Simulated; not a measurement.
Run this with the program through its Python package and show what comes out.

The script, `nasn.py`:
```python
"""NaSn through the session interface."""

import dft as az
import numpy as np
import pandas as pd

DECK = """
crystal:
  periodic: [false, false, false]
  atoms:
    - { symbol: Na, position_ang: [0.0, 0.0, 0.0] }
    - { symbol: Sn, position_ang: [0.0, 0.0, 2.925] }
magnetization:
  spin_polarized: true
  initial_magnetization: 1
basis:
  gaussian: { orbitals: def2-SVP }
hamiltonian:
  xc: b3lyp
output:
  forces: true
accuracy: medium
scf:
  lower_state_search: standard
"""


def main() -> None:
    session = az.Session.from_yaml(DECK)
    data = session.plan(threads=1).execute().report

    print("reference energy %16.6f eV" % data["reference_energy_ev"])
    print("total energy     %16.6f eV" % data["free_energy_ev"])
    print("occupied orbitals outside the frozen core (up, down):", data["n_occupied"], " frozen:", data["n_frozen"], " virtual:", data["n_virtual"])
    symbols = ["Na", "Sn"]
    state = data["mean_field"]["state"]
    print(f"mean field: {state['energy']['hartree']:.7f} Ha, <S^2> = {abs(state['spin_squared']):.4f}, stability: {state.get('stability', {}).get('kind')}")

    print("forces (eV/A)")
    for symbol, f in zip(symbols, data["forces_ev_ang"]):
        print(f"  {symbol:2s} {f[0]:9.4f} {f[1]:9.4f} {f[2]:9.4f}")
    charges = data["charge_distribution"]
    table = pd.DataFrame({"atom": symbols, "mulliken": charges["mulliken_charges_e"], "lowdin": charges["lowdin_charges_e"]})
    print(table.round(3).to_string())
    print("dipole (e A):", np.round(charges["dipole_moment_e_ang"], 4) + 0.0)


if __name__ == "__main__":
    main()
```

```console
$ python nasn.py
reference energy    -10247.540813 eV
total energy        -10247.540813 eV
occupied orbitals outside the frozen core (up, down): [17, 16]  frozen: 0  virtual: [24, 25]
mean field: -376.5901788 Ha, <S^2> = 1.2977, stability: minimum
forces (eV/A)
  Na    0.0000   -0.0000   -0.2553
  Sn   -0.0000    0.0000    0.2553
  atom  mulliken  lowdin
0   Na     0.251  -0.089
1   Sn    -0.251   0.089
dipole (e A): [-0.0175  0.     -1.0329]
```

These settings explore the input space; basis and method may be short of convergence. The geometry is a force-field or estimated start, not a minimum of this method, and the basis set is short of its limit. def2 sets replace the cores of elements past krypton by effective core potentials. The run takes the species as open-shell (spin multiplicity 2), which needn't be its ground state. The Löwdin charges here are taken after orthogonalising the functions within each atom; they differ from plain Löwdin charges, and their signs can be unphysical. The expectation value of S² is noticeably off S(S+1) in at least one run, so that state is spin-contaminated. b3lyp holds the VWN-RPA fit, as in Gaussian; the form of ORCA and Turbomole is b3lyp5. The spin state was assumed, and another may lie lower. The whole script took 13 s on 1 thread of Arm Neoverse V1, on a shared host, peak memory 0.23 GiB.
